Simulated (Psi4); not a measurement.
**CHBrClF (bromochlorofluoromethane): BLYP/def2-SVPD**

Aim: the vertical singlet–triplet gap of CHBrClF (bromochlorofluoromethane) at BLYP/def2-SVPD, from 2 runs. 

The calculation is run with Psi4 1.11.

1 further run of the same task is left out (set aside as unsound or not needed).

## 1. The molecule

The species is CHBrClF (5 atoms), meant as a singlet with charge 0. As SMILES, `FC(Cl)Br`. The coordinates come from a PBE0-D4/def2-TZVP relaxation.

Bond lengths: F1–C2 1.339 Å, C2–Cl3 1.753 Å, C2–Br4 1.934 Å, C2–H5 1.087 Å. Angles: F1–C2–Cl3 109.8°, F1–C2–Br4 109.3°, Cl3–C2–Br4 111.8°, F1–C2–H5 109.9°, Cl3–C2–H5 108.8°, Br4–C2–H5 107.2°.

## 2. Energy and forces at BLYP/def2-SVPD

Input file job.in:

```
memory 1.6 GB

molecule {
  0 1
  F     -0.88609258     0.31539529     2.44284896
  C      0.09373042     0.19615357     0.11281665
  Cl     2.63824664    -1.92430811     0.07332137
  Br    -2.52032773    -0.77667744    -2.24877409
  H      0.76874059     2.05016387    -0.45825859
  units bohr
  symmetry c1
  no_reorient
  no_com
}

set basis def2-SVPD
set reference rks
set puream true
set e_convergence 1e-09
set d_convergence 1e-08
set scf_type pk
set dft_radial_points 99
set dft_spherical_points 590

e, wfn = gradient("blyp", return_wfn=True)
```

Started as:

```sh
$ psi4 -i job.in -o job.out -n 1
```

job.out, cut to the lines that bear on the results:

```text
[...]
  Running in c1 symmetry.
[...]
  Nuclear repulsion =  323.077509794036303
[...]
  Multiplicity = 1
[...]
  Nalpha       = 34
  Nbeta        = 34
[...]
    Number of basis functions: 119
[...]
   @RKS iter   1: -3171.97863447431564   -1.03089e+00   1.24196e-02 ADIIS/DIIS
[...]
   @RKS iter  12: -3172.34732012712675   -2.36469e-11   6.61600e-09 DIIS
[...]
    Orbital Energies [Eh]
    ---------------------
    Doubly Occupied:
       1A   -481.098700     2A   -100.748621     3A    -61.827148
       4A    -55.769642     5A    -55.765296     6A    -55.765229
       7A    -24.352660     8A    -10.118966     9A     -9.211975
      10A     -8.419867    11A     -7.051712    12A     -7.039910
      13A     -7.039681    14A     -6.306391    15A     -6.291985
      16A     -6.291777    17A     -2.512220    18A     -2.508549
      19A     -2.508387    20A     -2.497715    21A     -2.497713
      22A     -1.151156    23A     -0.821429    24A     -0.741480
      25A     -0.610847    26A     -0.515739    27A     -0.479071
      28A     -0.466884    29A     -0.364998    30A     -0.357013
      31A     -0.308995    32A     -0.292020    33A     -0.271442
      34A     -0.264632
[...]
  @RKS Final Energy: -3172.34732012712675
   => Energetics <=
    Nuclear Repulsion Energy =            323.0775097940363025
    One-Electron Energy =               -5050.4841883044600763
    Two-Electron Energy =                1690.8041840933144613
    DFT Exchange-Correlation Energy =    -135.7448257100172953
    Empirical Dispersion Energy =           0.0000000000000000
    VV10 Nonlocal Energy =                  0.0000000000000000
    Total Energy =                      -3172.3473201271267499
[...]
 Multipole Moments:
 ------------------------------------------------------------------------------------
     Multipole            Electronic (a.u.)      Nuclear  (a.u.)        Total (a.u.)
 ------------------------------------------------------------------------------------
 L = 1.  Multiply by 2.5417464519 to convert [e a0] to [Debye]
 Dipole X            :         50.1778876          -50.0049878            0.1728998
 Dipole Y            :         54.1978234          -53.8313054            0.3665180
 Dipole Z            :         55.0682701          -55.2563479           -0.1880778
 Magnitude           :                                                    0.4467696
[...]
  -Total Gradient:
     Atom            X                  Y                   Z
    ------   -----------------  -----------------  -----------------
       1        0.008590801889    -0.002268066935    -0.021068238538
       2       -0.000806444065    -0.004815097048     0.006190151705
       3       -0.018312842670     0.013169956602    -0.000264513617
       4        0.014153976431     0.003728340180     0.012403334291
       5       -0.003626660324    -0.009817497446     0.002717056959
[...]
```

Wall time 17 s (1 thread of Intel Xeon 6975P-C (Granite Rapids), shared host); peak memory 0.73 GiB.

## 3. The triplet at the same level

Input file calc.inp:

```
memory 1600 MB

molecule system {
  0 3
  F     -0.468900     0.166900     1.292700
  C      0.049600     0.103800     0.059700
  Cl     1.396100    -1.018300     0.038800
  Br    -1.333700    -0.411000    -1.190000
  H      0.406800     1.084900    -0.242500
  symmetry c1
  no_reorient
  no_com
}

set basis def2-SVPD
set reference uks
set puream true
set e_convergence 1e-09
set d_convergence 1e-08
set scf_type pk
set dft_radial_points 99
set dft_spherical_points 590
set maxiter 100

E, wfn = gradient('blyp', return_wfn=True)
oeprop(wfn, 'DIPOLE', 'QUADRUPOLE', 'MULLIKEN_CHARGES')
```

Started as:

```sh
$ psi4 -i calc.inp -o calc.out -n 1
```

calc.out, cut to the lines that bear on the results:

```text
[...]
  Running in c1 symmetry.
[...]
  Nuclear repulsion =  323.077509493683522
[...]
  Multiplicity = 3
[...]
  Nalpha       = 35
  Nbeta        = 33
[...]
    Number of basis functions: 119
[...]
   @UKS iter   1: -3171.69091065950943   -7.43163e-01   1.28653e-02 DIIS/ADIIS
[...]
   @UKS iter  18: -3172.15720181114102   -4.86580e-11   7.36109e-09 DIIS
[...]
   @S^2 Observed:                2.002297743E+00
[...]
  @UKS Final Energy: -3172.15720181114102
   => Energetics <=
    Nuclear Repulsion Energy =            323.0775094936835217
    One-Electron Energy =               -5049.2127634475427840
    Two-Electron Energy =                1689.7350388188970101
    DFT Exchange-Correlation Energy =    -135.7569866761788546
    Empirical Dispersion Energy =           0.0000000000000000
    VV10 Nonlocal Energy =                  0.0000000000000000
    Total Energy =                      -3172.1572018111410216
[...]
  -Total Gradient:
     Atom            X                  Y                   Z
    ------   -----------------  -----------------  -----------------
       1        0.013602422048    -0.003625334523    -0.030260832571
       2       -0.051837180876    -0.052653856415    -0.051947429063
       3       -0.037313718463     0.034545301526     0.004800185725
       4        0.083276279513     0.036704248360     0.076978407726
       5       -0.007728769515    -0.014972810074     0.000407517137
[...]
 Multipole Moments:
 ------------------------------------------------------------------------------------
     Multipole            Electronic (a.u.)      Nuclear  (a.u.)        Total (a.u.)
 ------------------------------------------------------------------------------------
 L = 1.  Multiply by 2.5417464519 to convert [e a0] to [Debye]
 Dipole X            :         50.2718384          -50.0049879            0.2668505
 Dipole Y            :         54.1659218          -53.8313053            0.3346165
 Dipole Z            :         55.1628194          -55.2563478           -0.0935284
 Magnitude           :                                                    0.4380924
 L = 2.  Multiply by 1.3450342976 to convert [e a0^2] to [Debye ang]
 Quadrupole XX       :       -381.4837625          348.3578019          -33.1259606
 Quadrupole XY       :         17.8564163          -18.6225985           -0.7661822
[...]
```

It took 29 s on 1 thread of Intel Xeon 6975P-C (Granite Rapids), shared host; peak memory 0.73 GiB.

## 4. Summary of results

Level: BLYP/def2-SVPD.

| quantity | value |
| --- | --- |
| singlet: total energy | -3172.34732 Eh |
| singlet: dipole moment | 1.14 D |
| singlet: HOMO energy | -7.20 eV |
| singlet: LUMO energy | -2.05 eV |
| singlet: HOMO–LUMO gap | 5.15 eV |
| singlet: largest force on an atom | 1.176 eV/Å |
| triplet: total energy | -3172.15720 Eh |
| triplet: dipole moment | 1.11 D |
| triplet: HOMO energy (highest over α and β) | -2.33 eV |
| triplet: ⟨S²⟩ | 2.002 |
| triplet: largest force on an atom | 6.129 eV/Å |
| vertical energy of the triplet above the singlet | 5.173 eV |

What this shows: At this shape the triplet lies 5.17 eV (119 kcal/mol) above the singlet. The largest force (singlet) is 1.18 eV/Å: the shape isn't a stationary point for this species at this level.
